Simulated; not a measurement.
# BaTl: from a guess to a relaxed structure

Where does this trial cell of BaTl go when cell and atoms are let free?

Computed with an electronic-structure code (DFT PBE, scalar-relativistic, plane waves, PAW, unless a step's input says otherwise).

### Step 1. Starting point

It takes space group Fm-3m (No. 225, cubic). The conventional cell has a = 6.078 Å, b = 6.078 Å, c = 6.078 Å, α = 90.00°, β = 90.00°, γ = 90.00°. Ba (site symmetry m-3m) is surrounded by 6 Tl at 3.04 Å. Tl (site symmetry m-3m) has 6 Ba at 3.04 Å as nearest neighbours.

As a file:

```cif
data_structure
_symmetry_space_group_name_H-M 'Fm-3m'
_symmetry_Int_Tables_number 225
_cell_length_a 6.0776
_cell_length_b 6.0776
_cell_length_c 6.0776
_cell_angle_alpha 90.000
_cell_angle_beta 90.000
_cell_angle_gamma 90.000
_cell_volume 224.49
loop_
_atom_site_label
_atom_site_type_symbol
_atom_site_symmetry_multiplicity
_atom_site_Wyckoff_symbol
_atom_site_fract_x
_atom_site_fract_y
_atom_site_fract_z
_atom_site_occupancy
Ba1 Ba 4 b 0.50000 0.00000 0.00000 1
Tl1 Tl 4 a 0.00000 0.00000 0.00000 1
```

A structure generator made this guess: species swapped into a database cell of NbO (Fm-3m, No. 225), with Tl on the Nb sites and Ba on the O sites. Its size is a rough estimate.

### Step 2. The guess as it stands, on a coarse mesh

Contents of input.yaml:

```yaml
crystal:
  lattice:
    - [0.0, 3.03881281, 3.03881281]
    - [3.03881281, 0.0, 3.03881281]
    - [3.03881281, 3.03881281, 0.0]
  atoms:
    - { symbol: Ba, position: [0.5, 0.5, 0.5] }
    - { symbol: Tl, position: [0.0, 0.0, 0.0] }
basis:
  ecutwfc: 420
kpoints:
  mp_grid: { grid: [6, 6, 6] }
hamiltonian:
  xc: pbe
scf:
  occupations: { method: gaussian, width: 0.1 }
  lower_state_search: "off"
output:
  forces: true
  stress: true
  eigenvalues: true
```

Started as:

```
> dft run input.yaml --threads 1 --pin off --max-ram 2048MiB --backend cpu --events-out ev --progress --plain --runs-dir out
```

Output, shortened:

```text
Warning: RAYON_NUM_THREADS=1 ignored (pool sized by the plan → 1); use --threads N
[...]
Pseudopotentials: kind: paw
Pseudopotential: Ba, paw, valence charge 10, recommended cutoff 420 eV (normal), Ba.paw
Pseudopotential: Tl, paw, valence charge 13, recommended cutoff 420 eV (normal), Tl.paw
Functional definition: PBE
[...]
Crystal: 2 atoms, lattice volume = 56.123 Å³
Basis set: ecut = 420 eV, 1067 PW (Γ), exchange–correlation on 60×60×60 points (8 copies of the dense FFT grid, shifted against one another)
Bands: 16, of which v1, the nominal top of the filled ones, is band 12 counted from 1 (11 counted from 0)
Symmetry: 48 space group operations
Space group: Fm-3m (ITA 225), of the structure as read, at distance tolerance 3.8e-5 Å
k-points: 16 of 216
[...]
SCF iter   1: F=—  HF=-17391.773223 eV  |F-HF|=—  |Δ(HF+E_count)|=         —  Δρ=3.21e-3  dr2=1.13e-2  ethr=1.77e-3  ⟨swp⟩=7.2  Hψ=1713  notcnv=0
[...]
SCF iter   6: F=-17391.769343 eV  HF=-17391.769343 eV  |F-HF|=6.23e-9  |Δ(HF+E_count)|=   1.80e-7  Δρ=5.56e-6  dr2=2.14e-8  ethr=4.35e-10  ⟨swp⟩=6.4  Hψ=1357  notcnv=0
[...]
SCF converged after 6 iterations
Free energy (F): -17391.769343 eV
[...]
E sigma→0 (E₀):  -17391.753352 eV
Entropy (-TS):   -0.031982 eV (-15.991 meV/atom)
Fermi energy:    12.852249 eV
[...]
--- Forces (eV/Å), atoms counted from 1 ---
  atom   1  Ba     0.00000000     0.00000000     0.00000000
  atom   2  Tl    -0.00000000    -0.00000000     0.00000000
[...]
--- Stress (GPa, compression-positive) ---
       26.580298       0.000000       0.000000
        0.000000      26.580298       0.000000
        0.000000       0.000000      26.580298
  P = ⅓ Tr σ = 26.5803 GPa (265.803 kbar)
--- Band table (eV; the first three rows and the last of 16) ---
  k-point 0: bands = ["-14.7759", "0.0928", "0.0928", "0.0928", "0.3930", "0.3930", "0.5392", "0.5392", "0.5392", "4.8665", "15.1556", "15.1556", "15.1556", "15.9474", "15.9474", "15.9474"]
[...]
```

Wall time 0.96 s (1 thread of Arm Neoverse V2, shared host); peak memory 0.3 GiB.

Read-out: pressure 26.6 GPa, largest force 0.00 eV/Å, gap on this mesh none (metal). A guess like this is first relaxed loosely on the coarse mesh.

### Step 3. Rough relaxation on the coarse mesh

Edit input.yaml of step 2 so:

```diff
@@ -21 +21,6 @@
   eigenvalues: true
+relax:
+  adjacent_minimum: "off"
+  f_tol: 0.04
+  max_steps: 70
+  cell: { stress_tol: 0.4 }
```

Started as:

```
> dft run input.yaml --threads 1 --pin off --max-ram 2048MiB --backend cpu --events-out ev --progress --plain --runs-dir out
```

Output:

```text
Warning: RAYON_NUM_THREADS=1 ignored (pool sized by the plan → 1); use --threads N
Engine: dft, aarch64-unknown-linux-gnu
[... 4 set-up lines as earlier in the session ...]
  parameter kappa = 0.804
  parameter beta = 0.06672455060314922
  exchange = pbe_x(kappa = kappa, mu = beta*pi^2/3)
  correlation = pbe_c(beta = beta)
Crystal: 2 atoms, lattice volume = 56.123 Å³
Basis set: ecut = 420 eV, 1067 PW (Γ), exchange–correlation on 60×60×60 points (8 copies of the dense FFT grid, shifted against one another)
Bands: 16, of which v1, the nominal top of the filled ones, is band 12 counted from 1 (11 counted from 0)
[... 2 set-up lines as earlier in the session ...]
k-points: 16 of 216
Non-local potential: Ba, projectors of the file, l = 0: 3, l = 1: 2, l = 2: 2, l = 3: 2
Non-local potential: Tl, projectors of the file, l = 0: 2, l = 1: 2, l = 2: 2, l = 3: 1
PAW form: soft (Blöchl's): semilocal exchange-correlation on the pseudo side does not see the compensation charge
PAW one-centre angular grid: Ba, 194 points (default); XC on 64 Gauss nodes
PAW one-centre angular grid: Tl, 590 points (default); XC on 64 Gauss nodes
Initial density: superposition of atomic densities (neutral atoms: chi_scale 0, normalization atom), corrected by the library's trained network
Initial wavefunctions: pseudopotential atomic-orbital guess
Functional: x = pbe(κ = 0.804, μ = 0.2195149727645171), c = pbe(β = 0.06672455060314922)
SCF iter   1: F=—  HF=-17391.773223 eV  |F-HF|=—  |Δ(HF+E_count)|=         —  Δρ=3.21e-3  dr2=1.13e-2  ethr=1.77e-3  ⟨swp⟩=7.2  Hψ=1713  notcnv=0
preconditioner: auto → Kerker (q_TF=auto, 2.351 Å⁻¹)  [metal: Δε(μ)=0.047 eV  Ē_g=13.436 eV  σ=0.100 eV  W_gap=0.26  n_scr=14 (ndim 8)  ℏωp=22.7 eV  f_vac=0.000  D(μ)=6.20/eV (n_scr^D=64)]
SCF iter   2: F=—  HF=-17391.770482 eV  |F-HF|=—  |Δ(HF+E_count)|=   2.74e-3  Δρ=1.94e-3  dr2=4.10e-3  ethr=4.92e-5  ⟨swp⟩=1.7  Hψ=411  notcnv=0
SCF iter   3: F=—  HF=-17391.769372 eV  |F-HF|=—  |Δ(HF+E_count)|=   1.11e-3  Δρ=4.50e-4  dr2=2.18e-4  ethr=1.78e-5  ⟨swp⟩=2.5  Hψ=345  notcnv=0
SCF iter   4: F=—  HF=-17391.769338 eV  |F-HF|=—  |Δ(HF+E_count)|=   3.40e-5  Δρ=1.19e-4  dr2=7.50e-6  ethr=9.49e-7  ⟨swp⟩=2.6  Hψ=391  notcnv=0
SCF iter   5: F=—  HF=-17391.769343 eV  |F-HF|=—  |Δ(HF+E_count)|=   5.21e-6  Δρ=2.63e-5  dr2=4.46e-7  ethr=3.26e-8  ⟨swp⟩=2.4  Hψ=433  notcnv=0
SCF iter   6: F=-17391.769343 eV  HF=-17391.769343 eV  |F-HF|=6.23e-9  |Δ(HF+E_count)|=   1.80e-7  Δρ=5.56e-6  dr2=2.14e-8  ethr=4.35e-10  ⟨swp⟩=6.4  Hψ=1357  notcnv=0
SCF 1 converged in 6 iterations: F = -17391.769343 eV  dr2 = 2.14e-8
relax step   1: F+E_penalty+E_count = -17391.76934334 eV  Δ(F+E_penalty+E_count) = +0.000e0 eV  max|allowed force component| = 8.842e-30 eV/Å  Δτ_max = 0.0000 Å  P = +26.580 GPa  Ω = 56.123 Å³  (6 SCF iters, dr2 threshold 1.00e-7 eV, accepted)
Crystal: 2 atoms, lattice volume = 64.738 Å³
Basis set: ecut = 420 eV, 1243 PW (Γ), exchange–correlation on 60×60×60 points (8 copies of the dense FFT grid, shifted against one another)
Initial density: handed on by an earlier stage of this run
Initial wavefunctions: those handed on with the density
iter 1 solved again at ethr=2.07e-4 eV; its pass at ethr=3.10e-3 eV (dr2=4.76e-2 eV) is discarded
SCF iter   1: F=—  HF=-17392.870971 eV  |F-HF|=—  |Δ(HF+E_count)|=         —  Δρ=7.13e-3  dr2=4.84e-2  ethr=2.07e-4  ⟨swp⟩=1.6  Hψ=2096  notcnv=0
preconditioner: auto → Kerker (q_TF=auto, 2.296 Å⁻¹)  [metal: Δε(μ)=0.028 eV  Ē_g=13.176 eV  σ=0.100 eV  W_gap=0.16  n_scr=14 (ndim 8)  ℏωp=21.1 eV  f_vac=0.000  D(μ)=6.55/eV (n_scr^D=64)]
SCF iter   2: F=—  HF=-17392.860356 eV  |F-HF|=—  |Δ(HF+E_count)|=   1.06e-2  Δρ=4.11e-3  dr2=1.51e-2  ethr=2.07e-4  ⟨swp⟩=2.1  Hψ=392  notcnv=0
SCF iter   3: F=—  HF=-17392.856821 eV  |F-HF|=—  |Δ(HF+E_count)|=   3.54e-3  Δρ=9.92e-4  dr2=7.47e-4  ethr=6.57e-5  ⟨swp⟩=2.4  Hψ=401  notcnv=0
SCF iter   4: F=—  HF=-17392.856919 eV  |F-HF|=—  |Δ(HF+E_count)|=   9.78e-5  Δρ=2.38e-4  dr2=6.92e-5  ethr=3.25e-6  ⟨swp⟩=2.8  Hψ=465  notcnv=0
SCF iter   5: F=—  HF=-17392.856916 eV  |F-HF|=—  |Δ(HF+E_count)|=   2.39e-6  Δρ=7.25e-5  dr2=4.11e-6  ethr=3.01e-7  ⟨swp⟩=2.4  Hψ=430  notcnv=0
SCF iter   6: F=-17392.856916 eV  HF=-17392.856916 eV  |F-HF|=7.01e-8  |Δ(HF+E_count)|=   5.29e-8  Δρ=1.42e-5  dr2=1.77e-7  ethr=8.70e-10  ⟨swp⟩=6.1  Hψ=1775  notcnv=0
SCF 2 converged in 6 iterations: F = -17392.856916 eV  dr2 = 1.77e-7
relax step   2: F+E_penalty+E_count = -17392.85691613 eV  Δ(F+E_penalty+E_count) = -1.088e0 eV  max|allowed force component| = 5.259e-30 eV/Å  Δτ_max = 0.0000 Å  P = +15.063 GPa  Ω = 64.738 Å³  energy of the carried Pulay correction = -1.292e-3 eV  (6 SCF iters, dr2 threshold 2.00e-7 eV, accepted)
Crystal: 2 atoms, lattice volume = 74.192 Å³
Basis set: ecut = 420 eV, 1459 PW (Γ), exchange–correlation on 60×60×60 points (8 copies of the dense FFT grid, shifted against one another)
iter 1 solved again at ethr=1.94e-4 eV; its pass at ethr=3.10e-3 eV (dr2=4.46e-2 eV) is discarded
SCF iter   1: F=—  HF=-17393.519019 eV  |F-HF|=—  |Δ(HF+E_count)|=         —  Δρ=5.46e-3  dr2=4.51e-2  ethr=1.94e-4  ⟨swp⟩=1.6  Hψ=2186  notcnv=0
preconditioner: auto → Kerker (q_TF=auto, 2.245 Å⁻¹)  [metal: Δε(μ)=0.067 eV  Ē_g=12.874 eV  σ=0.100 eV  W_gap=0.34  n_scr=14 (ndim 8)  ℏωp=19.8 eV  f_vac=0.000  D(μ)=5.67/eV (n_scr^D=58)]
SCF iter   2: F=—  HF=-17393.507945 eV  |F-HF|=—  |Δ(HF+E_count)|=   1.11e-2  Δρ=3.13e-3  dr2=1.48e-2  ethr=1.94e-4  ⟨swp⟩=2.1  Hψ=372  notcnv=0
SCF iter   3: F=—  HF=-17393.503067 eV  |F-HF|=—  |Δ(HF+E_count)|=   4.88e-3  Δρ=7.83e-4  dr2=7.60e-4  ethr=6.43e-5  ⟨swp⟩=2.4  Hψ=400  notcnv=0
SCF iter   4: F=—  HF=-17393.502949 eV  |F-HF|=—  |Δ(HF+E_count)|=   1.18e-4  Δρ=1.86e-4  dr2=5.36e-5  ethr=3.31e-6  ⟨swp⟩=2.5  Hψ=462  notcnv=0
SCF iter   5: F=—  HF=-17393.502939 eV  |F-HF|=—  |Δ(HF+E_count)|=   9.25e-6  Δρ=4.92e-5  dr2=3.60e-6  ethr=2.33e-7  ⟨swp⟩=2.1  Hψ=422  notcnv=0
SCF iter   6: F=-17393.502939 eV  HF=-17393.502939 eV  |F-HF|=4.58e-8  |Δ(HF+E_count)|=   3.85e-7  Δρ=1.03e-5  dr2=7.97e-8  ethr=8.70e-10  ⟨swp⟩=7.7  Hψ=1921  notcnv=0
SCF 3 converged in 6 iterations: F = -17393.502939 eV  dr2 = 7.97e-8
relax step   3: F+E_penalty+E_count = -17393.50293914 eV  Δ(F+E_penalty+E_count) = -6.460e-1 eV  max|allowed force component| = 3.037e-29 eV/Å  Δτ_max = 0.0000 Å  P = +7.438 GPa  Ω = 74.192 Å³  energy of the carried Pulay correction = -2.416e-3 eV  (6 SCF iters, dr2 threshold 2.00e-7 eV, accepted)
[... 12 lines left out ...]
relax step   4: F+E_penalty+E_count = -17393.79841489 eV  Δ(F+E_penalty+E_count) = -2.955e-1 eV  max|allowed force component| = 7.593e-30 eV/Å  Δτ_max = 0.0000 Å  P = +2.328 GPa  Ω = 84.314 Å³  energy of the carried Pulay correction = -3.381e-3 eV  (7 SCF iters, dr2 threshold 2.00e-7 eV, accepted)
[... 12 lines left out ...]
relax step   5: F+E_penalty+E_count = -17393.84169440 eV  Δ(F+E_penalty+E_count) = -4.328e-2 eV  max|allowed force component| = 3.313e-29 eV/Å  Δτ_max = 0.0000 Å  P = +0.238 GPa  Ω = 89.892 Å³  energy of the carried Pulay correction = -3.834e-3 eV  (7 SCF iters, dr2 threshold 2.00e-7 eV, accepted)
[... 11 lines left out ...]
relax step   6: F+E_penalty+E_count = -17393.88687773 eV  Δ(F+E_penalty+E_count) = -4.518e-2 eV  max|allowed force component| = 4.799e-29 eV/Å  Δτ_max = 0.0000 Å  P = +1.221 GPa  Ω = 89.892 Å³  stress off target by 1.22e0 GPa  SCF on the basis re-selected at this cell (its energy is not comparable with the rows above)  (6 SCF iters)
[... 12 lines left out ...]
relax step   7: F+E_penalty+E_count = -17393.90452528 eV  Δ(F+E_penalty+E_count) = -1.765e-2 eV  max|allowed force component| = 5.062e-30 eV/Å  Δτ_max = 0.0000 Å  P = +0.435 GPa  Ω = 93.428 Å³  energy of the carried Pulay correction = -3.289e-4 eV  (6 SCF iters, dr2 threshold 2.00e-7 eV, accepted)
[... 10 lines left out ...]
relax step   8: F+E_penalty+E_count = -17393.90738214 eV  Δ(F+E_penalty+E_count) = -2.857e-3 eV  max|allowed force component| = 4.404e-30 eV/Å  Δτ_max = 0.0000 Å  P = -0.021 GPa  Ω = 95.867 Å³  energy of the carried Pulay correction = -5.440e-4 eV  (5 SCF iters, dr2 threshold 2.00e-7 eV, accepted)
iter 1 solved again at ethr=4.69e-7 eV; its pass at ethr=3.10e-3 eV (dr2=1.08e-4 eV) is discarded
SCF iter   1: F=—  HF=-17393.907885 eV  |F-HF|=—  |Δ(HF+E_count)|=         —  Δρ=6.53e-5  dr2=8.67e-7  ethr=4.69e-7  ⟨swp⟩=2.9  Hψ=2343  notcnv=0
preconditioner: auto → Kerker (q_TF=auto, 2.151 Å⁻¹)  [metal: Δε(μ)=0.018 eV  Ē_g=12.304 eV  σ=0.100 eV  W_gap=0.10  n_scr=14 (ndim 8)  ℏωp=17.4 eV  f_vac=0.000  D(μ)=6.41/eV (n_scr^D=64)]
SCF iter   2: F=—  HF=-17393.907885 eV  |F-HF|=—  |Δ(HF+E_count)|=   4.86e-7  Δρ=3.28e-5  dr2=1.88e-7  ethr=3.77e-9  ⟨swp⟩=2.0  Hψ=387  notcnv=0
SCF iter   3: F=—  HF=-17393.907886 eV  |F-HF|=—  |Δ(HF+E_count)|=   1.17e-6  Δρ=6.55e-6  dr2=2.15e-8  ethr=8.16e-10  ⟨swp⟩=2.0  Hψ=375  notcnv=0
SCF iter   4: F=—  HF=-17393.907886 eV  |F-HF|=—  |Δ(HF+E_count)|=   3.06e-8  Δρ=1.19e-6  dr2=2.87e-9  ethr=9.34e-11  ⟨swp⟩=2.1  Hψ=303  notcnv=0
SCF iter   5: F=-17393.907886 eV  HF=-17393.907886 eV  |F-HF|=7.28e-12  |Δ(HF+E_count)|=  6.44e-10  Δρ=2.89e-7  dr2=1.39e-10  ethr=5.57e-12  ⟨swp⟩=4.6  Hψ=971  notcnv=0
SCF 9 converged in 5 iterations: F = -17393.907886 eV  dr2 = 1.39e-10
relax step   9: F+E_penalty+E_count = -17393.90788590 eV  Δ(F+E_penalty+E_count) = -5.038e-4 eV  max|allowed force component| = 8.710e-30 eV/Å  Δτ_max = 0.0000 Å  P = -0.024 GPa  Ω = 95.867 Å³  stress off target by 2.40e-2 GPa  SCF on the basis re-selected at this cell (its energy is not comparable with the rows above)  (5 SCF iters)
basis re-selected at this cell: Δ(F+E_penalty+E_count) = -5.038e-4 eV, ΔP = -0.003 GPa vs the last step (what re-selecting the basis moved, of the pressure what is left beyond the Pulay correction that the steps carried, after the strain that the cell walked since its last selection, with what the two solves' SCF thresholds leave and, on support functions, any second-order correction that the steps lacked; it is no measure of the basis error at this ecutwfc). This SCF's stress stands 2.40e-2 GPa from its target on what of the cell is left free (relax.cell.stress_tol is 4.00e-1 GPa) and its largest allowed force component is 8.71e-30 eV/Å (relax.f_tol is 4.00e-2 eV/Å): within both
SCF converged after 5 iterations
Free energy (F): -17393.907886 eV
Harris-Foulkes:  -17393.907886 eV  (|F-HF|=7.28e-12)
Internal energy: -17393.875844 eV  (E = F + TS)
E sigma→0 (E₀):  -17393.891865 eV
Entropy (-TS):   -0.032042 eV (-16.021 meV/atom)
Fermi energy:    6.535676 eV
--- Per-component energies (eV) ---
  E_band       = -120.140404
  E_kinetic    = 500.318015
  E_local      = -1545.346992  (includes V_loc(G=0)·N_el)
  E_nonlocal   = 373.505245
  E_hartree    = 567.864333
  E_xc         = -397.209628
  E_vxc        = -275.679537  (∫ρ·V_xc dr)
  E_paw        = -15389.981746  (= ΣΔE_a)
  E_vpaw       = -308.666192  (= ΣTr[D̂ρ^β])
  E_aug_tail   = 0.000032  (compensation charges beyond the density's cutoff)
  E_ewald      = -1503.025103
  E_smearing   = -0.032042  (= −TS)
  E_closure    = 0.000000  (closes the sum)
  Σ components = -17393.907886   (vs F -17393.907886, Δ=0.00e0)
--- Forces (eV/Å), atoms counted from 1 ---
  atom   1  Ba     0.00000000    -0.00000000     0.00000000
  atom   2  Tl    -0.00000000     0.00000000     0.00000000
  max |Σ_I F_I| component: 1.62e-29 eV/Å
--- Stress (GPa, compression-positive) ---
       -0.023970       0.000000       0.000000
        0.000000      -0.023970       0.000000
        0.000000       0.000000      -0.023970
  P = ⅓ Tr σ = -0.0240 GPa (-0.240 kbar)
--- Band table (eV; the first three rows and the last of 16) ---
  k-point 0: bands = ["-21.9715", "-7.1201", "-7.1201", "-7.1201", "-5.1844", "-5.1844", "-5.1264", "-5.1264", "-5.1264", "-0.3663", "8.4566", "8.4566", "8.4566", "8.6034", "8.6034", "8.6034"]
  k-point 1: bands = ["-21.9697", "-7.1676", "-7.1390", "-7.1390", "-5.1593", "-5.1593", "-5.1221", "-5.1221", "-5.1218", "-0.1589", "6.7852", "7.5642", "7.5642", "8.6677", "8.8072", "8.8072"]
  k-point 2: bands = ["-21.9661", "-7.2589", "-7.1757", "-7.1757", "-5.1183", "-5.1183", "-5.1125", "-5.1054", "-5.1054", "0.3144", "5.2940", "6.7733", "6.7733", "8.9814", "9.4339", "9.4339"]
  k-point 15: bands = ["-21.9626", "-7.2307", "-7.2080", "-7.1922", "-5.1736", "-5.1293", "-5.1248", "-5.1075", "-5.1019", "0.3413", "6.0983", "6.4714", "6.5275", "8.7895", "10.0930", "10.2906"]
--- Relaxed structure (7 steps of the walk, 7 accepted, 2 SCFs on fresh bases) ---
  F+E_penalty+E_count = -17393.90788590 eV   max|allowed force component| = 8.710e-30 eV/Å   (the final SCF, on the basis selected at the relaxed cell)
  cell:  # Å, volume = 95.8672 Å³
    - [-3.326326687261981e-33, 3.632564737894624, 3.632564737894624]
    - [3.632564737894624, -1.1066511356421357e-33, 3.632564737894624]
    - [3.632564737894624, 3.632564737894624, -1.0716245849533067e-33]
  atoms:
    - { symbol: Ba, position: [0.5, 0.5, 0.5] }
    - { symbol: Tl, position: [-3.300922351420855e-36, 3.135876233804607e-36, 8.747444231666945e-36] }
```

It took 11 s on 1 thread of Arm Neoverse V2, shared host; peak memory 0.35 GiB.

Step by step:

| step | E - E(step 1) (eV/cell) | largest force component (eV/Å) | pressure (GPa) | volume (Å³) |
| --- | --- | --- | --- | --- |
| 1 | 0.0000 | 0.0000 | 26.58 | 56.12 |
| 2 | -1.0876 | 0.0000 | 15.06 | 64.74 |
| 3 | -1.7336 | 0.0000 | 7.44 | 74.19 |
| 4 | -2.0291 | 0.0000 | 2.33 | 84.31 |
| 5 | -2.0724 | 0.0000 | 0.24 | 89.89 |
| 6 | -2.1175 | 0.0000 | 1.22 | 89.89 |
| 7 | -2.1352 | 0.0000 | 0.44 | 93.43 |
| 8 | -2.1380 | 0.0000 | -0.02 | 95.87 |
| 9 | -2.1385 | 0.0000 | -0.02 | 95.87 |

Step 1 is the start. Steps 6, 9 each repeat the geometry before them on a plane-wave basis chosen anew, so the energy can jump there without any move.

Lengths and angles in the start's conventional setting:

|  | before | after | change |
| --- | --- | --- | --- |
| a (Å) | 6.078 | 7.265 | +19.5 % |
| b (Å) | 6.078 | 7.265 | +19.5 % |
| c (Å) | 6.078 | 7.265 | +19.5 % |
| volume (Å³/atom) | 28.06 | 47.93 | +70.8 % |
| shortest distance (Å) | 3.039 | 3.633 | +19.5 % |
| space group (0.01 Å) | Fm-3m | Fm-3m | same |

The run keeps the 48 symmetry operations of the start, so it could not have lowered the symmetry.

(Part 1 of 2 ends here.)
